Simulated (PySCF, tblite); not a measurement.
# C₆H₈F₂Ge: geometry, infrared bands and NMR shifts

What infrared bands and NMR shifts should C₆H₈F₂Ge (`FC1=CC[C@](F)([GeH3])C=C1`) show?

Programs: tblite 0.8.0 and PySCF 2.14.0, with density-fitted response routines of our own. Each step states its level of theory. These are calculated values for one molecule in the gas phase, unless marked as measured. Atoms count from 0, in the outputs and in this text.

## Step 1: The starting structure

17 atoms, charge 0, multiplicity 1; geometry from: force field or distance geometry start.

Bonds of the start (Å): F0–C1 1.36, C1–C2 1.30, C2–C3 1.48, C3–C4 1.50, C4–F5 1.38, C4–Ge6 1.97, C4–C7 1.47, C7–C8 1.32, C8–C1 1.45, C2–H9 1.08, C3–H10 1.13, C3–H11 1.11, Ge6–H12 1.53, Ge6–H13 1.53, Ge6–H14 1.56, C7–H15 1.10, C8–H16 1.07.

## Step 2: Optimising the geometry with GFN2-xTB

What the job is given:

```
{"job": {"kind": "relax", "xc": "GFN2-xTB", "basis": "xTB"}, "charge": 0, "multiplicity": 1}
F      3.314700     0.583700    -0.803100
C      2.056600     0.243100    -0.414200
C      1.356500    -0.664700    -1.022700
C     -0.013400    -1.081600    -0.658100
C     -0.569900    -0.401600     0.561100
F     -0.917000    -1.318900     1.537100
Ge    -2.214600     0.493000    -0.044300
C      0.313800     0.594900     1.182400
C      1.526900     0.906300     0.766700
H      1.786800    -1.138700    -1.892400
H     -0.101300    -2.190900    -0.476000
H     -0.691700    -0.904400    -1.525000
H     -2.267200     1.906300     0.545900
H     -2.235600     0.573100    -1.576900
H     -3.415500    -0.352700     0.475100
H     -0.059400     1.118200     2.070000
H      2.123200     1.647000     1.264600
```

Command:

```
$ OMP_NUM_THREADS=1 python probes_run.py task.json out
```

The driver reads the jobs from task.json and runs them one after another.

**Question.** This job is followed by: GFN2-xTB harmonic vibrations, gas phase; GIAO PBE0/pcSseg-1 NMR shielding, non-relativistic, gas phase. What will the session give for the following? strongest single infrared mode (GFN2-xTB); zero-point energy (GFN2-xTB); 13C shifts against TMS (PBE0/pcSseg-1); 1H shifts against TMS (PBE0/pcSseg-1, means over atoms taken as alike); 19F shifts against CFCl3 (PBE0/pcSseg-1); 73Ge shifts against GeMe4 (PBE0/pcSseg-1).

The runs gave:

| quantity | value |
| --- | --- |
| strongest single infrared mode (GFN2-xTB) | 738 cm⁻¹, 421 km/mol |
| zero-point energy (GFN2-xTB) | 71.7 kcal/mol |
| 13C shifts against TMS (PBE0/pcSseg-1) | 168.9, 145.2, 123.8, 108.5, 104.1, 36.0 ppm |
| 1H shifts against TMS (PBE0/pcSseg-1, means over atoms taken as alike) | 6.68, 5.87, 5.53, 3.81, 3.24, 2.70 ppm |
| 19F shifts against CFCl3 (PBE0/pcSseg-1) | -114.9, -205.1 ppm |
| 73Ge shifts against GeMe4 (PBE0/pcSseg-1) | -214 ppm |

The optimisation took 93 steps and gained 0.495 eV; among the close pairs (by a distance rule), Ge6–H14 changed most, from 1.558 to 1.497 Å. All 45 modes are real, so the xTB geometry is a minimum. The strongest single mode, at 738 cm⁻¹, has its largest shares on H13, H14 and H12 (the list is cut at 3 atoms). GFN2-xTB is a fitted tight-binding method: band positions and strengths are rough. Its intensities can rank the bands wrongly. At PBE0/pcSseg-1: The largest span, 237 ppm, is at Ge6, where the paramagnetic term is -1211 ppm. Spin-orbit coupling is left out, which matters for shieldings and couplings at and beside the heavy atoms.

Wall time with 17 atoms in the input: PBE0/pcSseg-1 NMR shielding in PySCF, 53 s, on one thread of Arm Neoverse V1. Time covers all that its run computed. The hosts were shared, so the times are rough.
